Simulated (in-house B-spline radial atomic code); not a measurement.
**Cn: RPA and G0W0 on different mean-field starts**

Aim: see how far the highest quasi-particle level and the RPA correlation energy of Cn depend on the orbitals that they are built on.

Method: RPA, second order, AC-SOSEX and G0W0 (contour deformation) on a scalar-relativistic mean field, all electrons; no spin-orbit coupling, Breit or QED terms, no two-electron picture change. Code: an in-house B-spline radial atomic code, version 1.

## (1) The system

* element: copernicium (Z = 112)
* charge: 0
* electrons: 112
* configuration: [Rn] 5f14 6d10 7s2
* next ion, run as well: [Rn] 5f14 6d10 7s1
* Hamiltonian: scalar-relativistic (spin-free one-electron X2C), finite nucleus
* starts: Hartree-Fock, LDA (VWN5), PBE, PBE0, r2SCAN, HSE06, B3LYP, SCAN, TPSS, BHandHLYP, CAM-B3LYP, LC-ωPBE, ωB97X, PBEsol, BLYP, r2SCAN0, exchange-only LDA

Outer shells as boxes (Hund's rule):

Cn
```
[Rn] core
5f [↑↓][↑↓][↑↓][↑↓][↑↓][↑↓][↑↓]
6d [↑↓][↑↓][↑↓][↑↓][↑↓]
7s [↑↓]
```

## (2) Hartree-Fock start

The run's settings:

```ini
Z = 112
electrons = 112.0
configuration = [Rn] 5f14 6d10 7s2
hamiltonian = x2c
method = hf
lmax = 9
rms_radius = 6.071585889341805
spin_polarised = False
box_radius = 40.0
intervals = 71
```

Started as:

```bash
> python run_gw.py task.json out
```

task.json lists these runs, among others, and the program works through them in turn.

The program writes no log. Results of the run, from its result record (rounded, main fields):

```text
{
  "status": "converged",
  "energies [hartree]": {
    "mean_field": -47009.99475,
    "exx_total": -47009.99475,
    "exchange": -702.9918553,
    "rpa": -10.385923,
    "rpa_summed": -10.025511,
    "direct_second_order": -11.630898,
    "second_order_exchange": 2.8025395,
    "sosex": 2.6697649
  },
  "rpa_by_multipole [hartree]": [-1.92639, -3.41114, -1.68186, -1.20477, -0.726907, -0.495245, -0.301888, -0.164853, -0.0730834, -0.027815, -0.00919552, -0.002058, -0.000306698],
  "polarisability [bohr^3: independent particles, RPA]": [34.7953, 18.1788],
  "gap [hartree]": 0.4449819,
  "levels [hartree]": [
    {"name": "7s", "occ": 1, "e": -0.4413, "sx": -0.6492268, "vxc": -0.6492268, "sc": -0.05187159, "z": 0.9516593, "qp": -0.4947372, "tail": -0.001565651},
    {"name": "6d", "occ": 1, "e": -0.4873198, "sx": -1.126619, "vxc": -1.126619, "sc": -0.006301841, "z": 0.9321007, "qp": -0.4970071, "tail": -0.00338539},
    {"name": "5f", "occ": 1, "e": -3.215221, "sx": -3.140561, "vxc": -3.140561, "sc": 0.1801209, "z": 0.8637927, "qp": -3.042491, "tail": -0.007391153}
  ],
  "ion_energies [hartree]": {
    "mean_field": -47009.57628,
    "exx_total": -47009.57628,
    "exchange": -702.7889796,
    "rpa": -10.316633,
    "rpa_summed": -9.9567652,
    "direct_second_order": -11.507511,
    "second_order_exchange": 2.7789043,
    "sosex": 2.6547699
  }
}
```

It took 24 s on 1 thread, shared host.

In the record, exx_total is the Hartree-Fock functional on the start's orbitals, rpa_summed the RPA energy up to lmax and rpa the same with the tail beyond it, gap the smallest same-spin excitation energy of the start. For a level, e is the start's value, sx and sc the exchange and correlation self-energies, vxc the start's own term, z the quasi-particle weight, and qp = e + sx − vxc + sc + tail. Deeper levels of weight under 0.85 meet poles of the self-energy and are not shown.

The 7s level moves from -12.01 to -13.46 eV (weight 0.95).

The largest part of the RPA energy comes from multipole 1 (34 % of the sum).

## (3) LDA (VWN5) start

Changes to the settings of step 2:

```diff
@@ -4,3 +4,3 @@
 hamiltonian = x2c
-method = hf
+method = lda,vwn
 lmax = 9
```

Results of the run:

```text
{
  "status": "converged",
  "warnings": ["next ion: an empty level lies below or at an occupied one"],
  "energies [hartree]": {
    "mean_field": -46999.3466,
    "exx_total": -47009.87221,
    "exchange": -702.51417,
    "rpa": -11.023006,
    "rpa_summed": -10.655152,
    "direct_second_order": -12.690033,
    "second_order_exchange": 3.0267358,
    "sosex": 2.8318928
  },
  "rpa_by_multipole [hartree]": [-2.04755, -3.67397, -1.77738, -1.2788, -0.761826, -0.517485, -0.312723, -0.170191, -0.0750013, -0.028447, -0.00937074, -0.00208999, -0.000310832],
  "polarisability [bohr^3: independent particles, RPA]": [62.8904, 24.4728],
  "gap [hartree]": 0.2663365,
  "levels [hartree]": [
    {"name": "6d", "occ": 1, "e": -0.3052726, "sx": -1.102088, "vxc": -0.9087159, "sc": 0.01996915, "z": 0.8243958, "qp": -0.481744, "tail": -0.003068757},
    {"name": "7s", "occ": 1, "e": -0.3487064, "sx": -0.6624041, "vxc": -0.5552904, "sc": -0.04636647, "z": 0.8812833, "qp": -0.5037565, "tail": -0.001569975},
    {"name": "7p", "occ": 0, "e": -0.03893614, "sx": -0.1108005, "vxc": -0.2190264, "sc": -0.02902217, "z": 0.9521585, "qp": 0.03967103, "tail": -0.0005966429}
  ]
}
```

It took 10 s on 1 thread, shared host.

Highest level 6d: -8.31 eV in the start, -13.11 eV after G0W0, weight 0.82.

## (4) PBE start

Changes to the settings of step 3:

```diff
@@ -4,3 +4,3 @@
 hamiltonian = x2c
-method = lda,vwn
+method = pbe,pbe
 lmax = 9
```

Results of the run:

```text
{
  "status": "converged",
  "warnings": ["next ion: an empty level lies below or at an occupied one"],
  "energies [hartree]": {
    "mean_field": -47027.33486,
    "exx_total": -47009.87656,
    "exchange": -702.8357478,
    "rpa": -11.017265,
    "rpa_summed": -10.649351,
    "direct_second_order": -12.679357,
    "second_order_exchange": 3.0254364,
    "sosex": 2.8313391
  },
  "rpa_by_multipole [hartree]": [-2.04379, -3.67241, -1.77717, -1.27854, -0.761757, -0.517481, -0.312743, -0.17022, -0.0750101, -0.028451, -0.00937298, -0.00209092, -0.000311019],
  "polarisability [bohr^3: independent particles, RPA]": [63.2815, 24.8418],
  "gap [hartree]": 0.2619204,
  "levels [hartree]": [
    {"name": "6d", "occ": 1, "e": -0.2962546, "sx": -1.10167, "vxc": -0.8990567, "sc": 0.02335586, "z": 0.8106617, "qp": -0.4785299, "tail": -0.003018164},
    {"name": "7s", "occ": 1, "e": -0.3385235, "sx": -0.6621318, "vxc": -0.5449936, "sc": -0.04394389, "z": 0.8704568, "qp": -0.5011548, "tail": -0.001549194},
    {"name": "7p", "occ": 0, "e": -0.03433416, "sx": -0.1006623, "vxc": -0.1981069, "sc": -0.02696479, "z": 0.9546463, "qp": 0.03560288, "tail": -0.000542787}
  ]
}
```

Run time: 10 s. Hardware: 1 thread, shared host.

The 6d level moves from -8.06 to -13.02 eV (weight 0.81).

## (5) PBE0 start

Changes to the settings of step 4:

```diff
@@ -4,3 +4,3 @@
 hamiltonian = x2c
-method = pbe,pbe
+method = pbe0
 lmax = 9
```

Results of the run:

```text
{
  "status": "converged",
  "energies [hartree]": {
    "mean_field": -47024.81801,
    "exx_total": -47009.92944,
    "exchange": -702.8970692,
    "rpa": -10.844567,
    "rpa_summed": -10.478493,
    "direct_second_order": -12.372896,
    "second_order_exchange": 2.9584912,
    "sosex": 2.7859512
  },
  "rpa_by_multipole [hartree]": [-2.0115, -3.59937, -1.75152, -1.25845, -0.752612, -0.511677, -0.309971, -0.16886, -0.0745291, -0.0282957, -0.0093291, -0.00208306, -0.000309943],
  "polarisability [bohr^3: independent particles, RPA]": [51.3286, 22.1712],
  "gap [hartree]": 0.3389049,
  "levels [hartree]": [
    {"name": "6d", "occ": 1, "e": -0.3521577, "sx": -1.110048, "vxc": -0.9715819, "sc": 0.008315665, "z": 0.8745138, "qp": -0.4855505, "tail": -0.00324265},
    {"name": "7s", "occ": 1, "e": -0.3731049, "sx": -0.6623498, "vxc": -0.5868853, "sc": -0.05011345, "z": 0.9139054, "qp": -0.5002871, "tail": -0.001604313}
  ],
  "ion_energies [hartree]": {
    "mean_field": -47024.34182,
    "exx_total": -47009.51082,
    "exchange": -702.6897626,
    "rpa": -10.766115,
    "rpa_summed": -10.400627,
    "direct_second_order": -12.210479,
    "second_order_exchange": 2.9310417,
    "sosex": 2.7711884
  }
}
```

Run time: 24 s. Hardware: 1 thread, shared host.

The 6d level moves from -9.58 to -13.21 eV (weight 0.87).

## (6) r2SCAN start

Changes to the settings of step 5:

```diff
@@ -4,3 +4,3 @@
 hamiltonian = x2c
-method = pbe0
+method = r2scan
 lmax = 9
```

Results of the run:

```text
{
  "status": "converged",
  "warnings": ["next ion: an empty level lies below or at an occupied one"],
  "energies [hartree]": {
    "mean_field": -47024.02108,
    "exx_total": -47009.93371,
    "exchange": -702.9047119,
    "rpa": -10.902682,
    "rpa_summed": -10.538901,
    "direct_second_order": -12.501324,
    "second_order_exchange": 2.9829321,
    "sosex": 2.7990694
  },
  "rpa_by_multipole [hartree]": [-2.02431, -3.63485, -1.75938, -1.26384, -0.753471, -0.511561, -0.30924, -0.168307, -0.0741679, -0.0281256, -0.0092671, -0.00206693, -0.000307547],
  "polarisability [bohr^3: independent particles, RPA]": [57.1332, 22.9337],
  "gap [hartree]": 0.2895642,
  "levels [hartree]": [
    {"name": "6d", "occ": 1, "e": -0.3078585, "sx": -1.109266, "vxc": -0.9245965, "sc": 0.01598201, "z": 0.8478549, "qp": -0.4796196, "tail": -0.003073725},
    {"name": "7s", "occ": 1, "e": -0.3509859, "sx": -0.6706308, "vxc": -0.5718739, "sc": -0.04825349, "z": 0.8986295, "qp": -0.4995494, "tail": -0.001553173}
  ]
}
```

It took 7.6 s on 1 thread, shared host.

Highest level 6d: -8.38 eV in the start, -13.05 eV after G0W0, weight 0.85.

## (7) HSE06 start

Changes to the settings of step 6:

```diff
@@ -4,3 +4,3 @@
 hamiltonian = x2c
-method = r2scan
+method = hse06
 lmax = 9
```

Results of the run:

```text
{
  "status": "converged",
  "energies [hartree]": {
    "mean_field": -47024.47051,
    "exx_total": -47009.93177,
    "exchange": -702.8922531,
    "rpa": -10.86038,
    "rpa_summed": -10.494219,
    "direct_second_order": -12.409108,
    "second_order_exchange": 2.9681221,
    "sosex": 2.7912201
  },
  "rpa_by_multipole [hartree]": [-2.01329, -3.60816, -1.75358, -1.26028, -0.753213, -0.512062, -0.310125, -0.168935, -0.0745525, -0.0283026, -0.00933152, -0.00208355, -0.000310051],
  "polarisability [bohr^3: independent particles, RPA]": [55.2178, 23.1342],
  "gap [hartree]": 0.3115905,
  "levels [hartree]": [
    {"name": "6d", "occ": 1, "e": -0.3366556, "sx": -1.108696, "vxc": -0.9518437, "sc": 0.01250393, "z": 0.8588043, "qp": -0.4841878, "tail": -0.003183997},
    {"name": "7s", "occ": 1, "e": -0.35857, "sx": -0.6604264, "vxc": -0.5687835, "sc": -0.04855593, "z": 0.9030176, "qp": -0.5003517, "tail": -0.001582954},
    {"name": "7p", "occ": 0, "e": -0.02506511, "sx": -0.08909162, "vxc": -0.1725695, "sc": -0.02371671, "z": 0.9638318, "qp": 0.03421689, "tail": -0.0004791346}
  ],
  "ion_energies [hartree]": {
    "mean_field": -47023.99368,
    "exx_total": -47009.51309,
    "exchange": -702.6852829,
    "rpa": -10.782015,
    "rpa_summed": -10.416442,
    "direct_second_order": -12.244454,
    "second_order_exchange": 2.9437194,
    "sosex": 2.7780331
  }
}
```

Run time: 27 s. Hardware: 1 thread, shared host.

Highest level 6d: -9.16 eV in the start, -13.18 eV after G0W0, weight 0.86.

## (8) B3LYP start

Changes to the settings of step 7:

```diff
@@ -4,3 +4,3 @@
 hamiltonian = x2c
-method = hse06
+method = b3lyp
 lmax = 9
```

Results of the run:

```text
{
  "status": "converged",
  "energies [hartree]": {
    "mean_field": -47025.31849,
    "exx_total": -47009.91721,
    "exchange": -702.8541568,
    "rpa": -10.879723,
    "rpa_summed": -10.513391,
    "direct_second_order": -12.434884,
    "second_order_exchange": 2.9717218,
    "sosex": 2.7949246
  },
  "rpa_by_multipole [hartree]": [-2.01973, -3.61383, -1.75663, -1.26215, -0.754252, -0.512668, -0.310422, -0.16907, -0.074603, -0.0283158, -0.00933565, -0.00208377, -0.000310089],
  "polarisability [bohr^3: independent particles, RPA]": [54.6765, 23.1897],
  "gap [hartree]": 0.3174302,
  "levels [hartree]": [
    {"name": "6d", "occ": 1, "e": -0.3416025, "sx": -1.106274, "vxc": -0.9495279, "sc": 0.01245168, "z": 0.8605743, "qp": -0.4890815, "tail": -0.003184813},
    {"name": "7s", "occ": 1, "e": -0.3686482, "sx": -0.6580794, "vxc": -0.5730458, "sc": -0.04857326, "z": 0.9059771, "qp": -0.5038377, "tail": -0.00158273},
    {"name": "7p", "occ": 0, "e": -0.02417224, "sx": -0.08539159, "vxc": -0.1641688, "sc": -0.02283175, "z": 0.965564, "qp": 0.03131265, "tail": -0.0004605623}
  ],
  "ion_energies [hartree]": {
    "mean_field": -47024.83625,
    "exx_total": -47009.49802,
    "exchange": -702.6444908,
    "rpa": -10.802232,
    "rpa_summed": -10.4365,
    "direct_second_order": -12.272826,
    "second_order_exchange": 2.9473918,
    "sosex": 2.7817316
  }
}
```

Run time: 25 s. Hardware: 1 thread, shared host.

The 6d level moves from -9.30 to -13.31 eV (weight 0.86).

## (9) SCAN start

Changes to the settings of step 8:

```diff
@@ -4,3 +4,3 @@
 hamiltonian = x2c
-method = b3lyp
+method = scan,scan
 lmax = 9
```

Results of the run:

```text
{
  "status": "converged",
  "warnings": ["next ion: an empty level lies below or at an occupied one"],
  "energies [hartree]": {
    "mean_field": -47025.59592,
    "exx_total": -47009.91503,
    "exchange": -702.8811708,
    "rpa": -10.950498,
    "rpa_summed": -10.585055,
    "direct_second_order": -12.587215,
    "second_order_exchange": 3.0063161,
    "sosex": 2.8148555
  },
  "rpa_by_multipole [hartree]": [-2.02825, -3.65318, -1.76749, -1.27066, -0.757019, -0.514178, -0.310705, -0.169104, -0.0745094, -0.0282588, -0.00931064, -0.00207706, -0.000308885],
  "polarisability [bohr^3: independent particles, RPA]": [61.3731, 23.8179],
  "gap [hartree]": 0.2775913,
  "levels [hartree]": [
    {"name": "6d", "occ": 1, "e": -0.3057857, "sx": -1.101068, "vxc": -0.9042701, "sc": 0.01769211, "z": 0.8375838, "qp": -0.4879972, "tail": -0.003106098},
    {"name": "7s", "occ": 1, "e": -0.3479527, "sx": -0.6546656, "vxc": -0.5477932, "sc": -0.04881253, "z": 0.8934545, "qp": -0.5051918, "tail": -0.001554106},
    {"name": "7p", "occ": 0, "e": -0.02819441, "sx": -0.1202127, "vxc": -0.2218784, "sc": -0.02882908, "z": 0.9542844, "qp": 0.04401196, "tail": -0.0006302545}
  ]
}
```

Run time: 7.9 s. Hardware: 1 thread, shared host.

The 6d level moves from -8.32 to -13.28 eV (weight 0.84).

## (10) TPSS start

Changes to the settings of step 9:

```diff
@@ -4,3 +4,3 @@
 hamiltonian = x2c
-method = scan,scan
+method = tpss,tpss
 lmax = 9
```

Results of the run:

```text
{
  "status": "converged",
  "warnings": ["next ion: an empty level lies below or at an occupied one"],
  "energies [hartree]": {
    "mean_field": -47023.63943,
    "exx_total": -47009.91095,
    "exchange": -702.8189193,
    "rpa": -10.993356,
    "rpa_summed": -10.626163,
    "direct_second_order": -12.639984,
    "second_order_exchange": 3.0160061,
    "sosex": 2.8246175
  },
  "rpa_by_multipole [hartree]": [-2.03861, -3.66439, -1.77379, -1.2757, -0.760283, -0.516383, -0.312119, -0.169879, -0.0748616, -0.0283932, -0.00935438, -0.00208668, -0.000310493],
  "polarisability [bohr^3: independent particles, RPA]": [61.4033, 24.3001],
  "gap [hartree]": 0.2677758,
  "levels [hartree]": [
    {"name": "6d", "occ": 1, "e": -0.2963194, "sx": -1.103414, "vxc": -0.9014052, "sc": 0.02231913, "z": 0.815958, "qp": -0.4790227, "tail": -0.003013606},
    {"name": "7s", "occ": 1, "e": -0.3384311, "sx": -0.6661162, "vxc": -0.5500461, "sc": -0.04448855, "z": 0.8748394, "qp": -0.500539, "tail": -0.001549228},
    {"name": "7p", "occ": 0, "e": -0.02854364, "sx": -0.09678026, "vxc": -0.1864228, "sc": -0.0254413, "z": 0.9578557, "qp": 0.0351404, "tail": -0.0005172214}
  ]
}
```

It took 7.9 s on 1 thread, shared host.

The 6d level moves from -8.06 to -13.03 eV (weight 0.82).

## (11) BHandHLYP start

Changes to the settings of step 10:

```diff
@@ -4,3 +4,3 @@
 hamiltonian = x2c
-method = tpss,tpss
+method = bhandhlyp
 lmax = 9
```

Results of the run:

```text
{
  "status": "converged",
  "energies [hartree]": {
    "mean_field": -47022.6856,
    "exx_total": -47009.96395,
    "exchange": -702.933701,
    "rpa": -10.683611,
    "rpa_summed": -10.319489,
    "direct_second_order": -12.103112,
    "second_order_exchange": 2.9008643,
    "sosex": 2.7444325
  },
  "rpa_by_multipole [hartree]": [-1.98274, -3.53211, -1.72727, -1.23936, -0.743638, -0.505922, -0.307161, -0.167465, -0.0740298, -0.0281286, -0.00928329, -0.0020743, -0.000308813],
  "polarisability [bohr^3: independent particles, RPA]": [44.6543, 20.8068],
  "gap [hartree]": 0.4018122,
  "levels [hartree]": [
    {"name": "6d", "occ": 1, "e": -0.4035485, "sx": -1.115314, "vxc": -1.027439, "sc": 0.00165435, "z": 0.90163, "qp": -0.4930873, "tail": -0.003317687},
    {"name": "7s", "occ": 1, "e": -0.4038222, "sx": -0.6559715, "vxc": -0.6126576, "sc": -0.05175838, "z": 0.9316537, "qp": -0.5004888, "tail": -0.001594357}
  ],
  "ion_energies [hartree]": {
    "mean_field": -47022.21841,
    "exx_total": -47009.54509,
    "exchange": -702.7244135,
    "rpa": -10.607844,
    "rpa_summed": -10.244309,
    "direct_second_order": -11.955153,
    "second_order_exchange": 2.8727817,
    "sosex": 2.7283345
  }
}
```

Run time: 23 s. Hardware: 1 thread, shared host.

G0W0 moves 6d down by 2.44 eV, to -13.42 eV.

## (12) CAM-B3LYP start

Changes to the settings of step 11:

```diff
@@ -4,3 +4,3 @@
 hamiltonian = x2c
-method = bhandhlyp
+method = camb3lyp
 lmax = 9
```

Results of the run:

```text
{
  "status": "converged",
  "energies [hartree]": {
    "mean_field": -47027.48721,
    "exx_total": -47009.91529,
    "exchange": -702.8878152,
    "rpa": -10.807309,
    "rpa_summed": -10.441432,
    "direct_second_order": -12.282775,
    "second_order_exchange": 2.9348343,
    "sosex": 2.7730627
  },
  "rpa_by_multipole [hartree]": [-2.00985, -3.57583, -1.7474, -1.25362, -0.751267, -0.510689, -0.30961, -0.168683, -0.074479, -0.0282753, -0.00932512, -0.00208177, -0.000309808],
  "polarisability [bohr^3: independent particles, RPA]": [44.3093, 20.6525],
  "gap [hartree]": 0.4034717,
  "levels [hartree]": [
    {"name": "6d", "occ": 1, "e": -0.401832, "sx": -1.109465, "vxc": -1.014503, "sc": 0.001381428, "z": 0.90116, "qp": -0.4987352, "tail": -0.003322942},
    {"name": "7s", "occ": 1, "e": -0.4193426, "sx": -0.6585817, "vxc": -0.6254827, "sc": -0.05185351, "z": 0.932745, "qp": -0.5059103, "tail": -0.001615149}
  ],
  "ion_energies [hartree]": {
    "mean_field": -47027.01132,
    "exx_total": -47009.49564,
    "exchange": -702.6758289,
    "rpa": -10.732206,
    "rpa_summed": -10.366924,
    "direct_second_order": -12.135168,
    "second_order_exchange": 2.90737,
    "sosex": 2.7573487
  }
}
```

It took 26 s on 1 thread, shared host.

Highest level 6d: -10.93 eV in the start, -13.57 eV after G0W0, weight 0.90.

## (13) LC-ωPBE start

Changes to the settings of step 12:

```diff
@@ -4,3 +4,3 @@
 hamiltonian = x2c
-method = camb3lyp
+method = lc_wpbe
 lmax = 9
```

Results of the run:

```text
{
  "status": "converged",
  "energies [hartree]": {
    "mean_field": -47026.91119,
    "exx_total": -47009.88973,
    "exchange": -702.8790666,
    "rpa": -10.814573,
    "rpa_summed": -10.447942,
    "direct_second_order": -12.261468,
    "second_order_exchange": 2.926456,
    "sosex": 2.7717035
  },
  "rpa_by_multipole [hartree]": [-2.01415, -3.56882, -1.75084, -1.25478, -0.753216, -0.511858, -0.310426, -0.169117, -0.0746523, -0.0283396, -0.00934256, -0.00208585, -0.000310215],
  "polarisability [bohr^3: independent particles, RPA]": [37.3507, 18.3931],
  "gap [hartree]": 0.4502274,
  "levels [hartree]": [
    {"name": "6d", "occ": 1, "e": -0.446578, "sx": -1.113976, "vxc": -1.071602, "sc": -0.005891651, "z": 0.9218463, "qp": -0.4982545, "tail": -0.003411006},
    {"name": "7s", "occ": 1, "e": -0.4587815, "sx": -0.6677741, "vxc": -0.678464, "sc": -0.05340312, "z": 0.945582, "qp": -0.5031508, "tail": -0.001655991}
  ],
  "ion_energies [hartree]": {
    "mean_field": -47026.44749,
    "exx_total": -47009.47017,
    "exchange": -702.6685655,
    "rpa": -10.742414,
    "rpa_summed": -10.376353,
    "direct_second_order": -12.125388,
    "second_order_exchange": 2.9010773,
    "sosex": 2.7563973
  }
}
```

Run time: 26 s. Hardware: 1 thread, shared host.

The 6d level moves from -12.15 to -13.56 eV (weight 0.92).

## (14) ωB97X start

Changes to the settings of step 13:

```diff
@@ -4,3 +4,3 @@
 hamiltonian = x2c
-method = lc_wpbe
+method = wb97x
 lmax = 9
```

Results of the run:

```text
{
  "status": "converged",
  "energies [hartree]": {
    "mean_field": -47028.65487,
    "exx_total": -47009.9005,
    "exchange": -702.9087066,
    "rpa": -10.776263,
    "rpa_summed": -10.410416,
    "direct_second_order": -12.214001,
    "second_order_exchange": 2.9179182,
    "sosex": 2.7632077
  },
  "rpa_by_multipole [hartree]": [-2.00588, -3.55772, -1.74396, -1.25005, -0.750311, -0.510038, -0.309417, -0.168604, -0.0744618, -0.0282705, -0.00932507, -0.00208183, -0.000309797],
  "polarisability [bohr^3: independent particles, RPA]": [38.8815, 18.9192],
  "gap [hartree]": 0.4400045,
  "levels [hartree]": [
    {"name": "6d", "occ": 1, "e": -0.435936, "sx": -1.112603, "vxc": -1.056384, "sc": -0.004252522, "z": 0.9187517, "qp": -0.4997922, "tail": -0.00338528},
    {"name": "7s", "occ": 1, "e": -0.448383, "sx": -0.6590262, "vxc": -0.6576201, "sc": -0.05329176, "z": 0.9442423, "qp": -0.5047064, "tail": -0.001625547}
  ],
  "ion_energies [hartree]": {
    "mean_field": -47028.18823,
    "exx_total": -47009.48028,
    "exchange": -702.698788,
    "rpa": -10.704462,
    "rpa_summed": -10.339187,
    "direct_second_order": -12.077833,
    "second_order_exchange": 2.8923002,
    "sosex": 2.7478709
  }
}
```

Wall time 26 s (1 thread, shared host).

G0W0 moves 6d down by 1.74 eV, to -13.60 eV.

(Continued in part 2 of 2.)
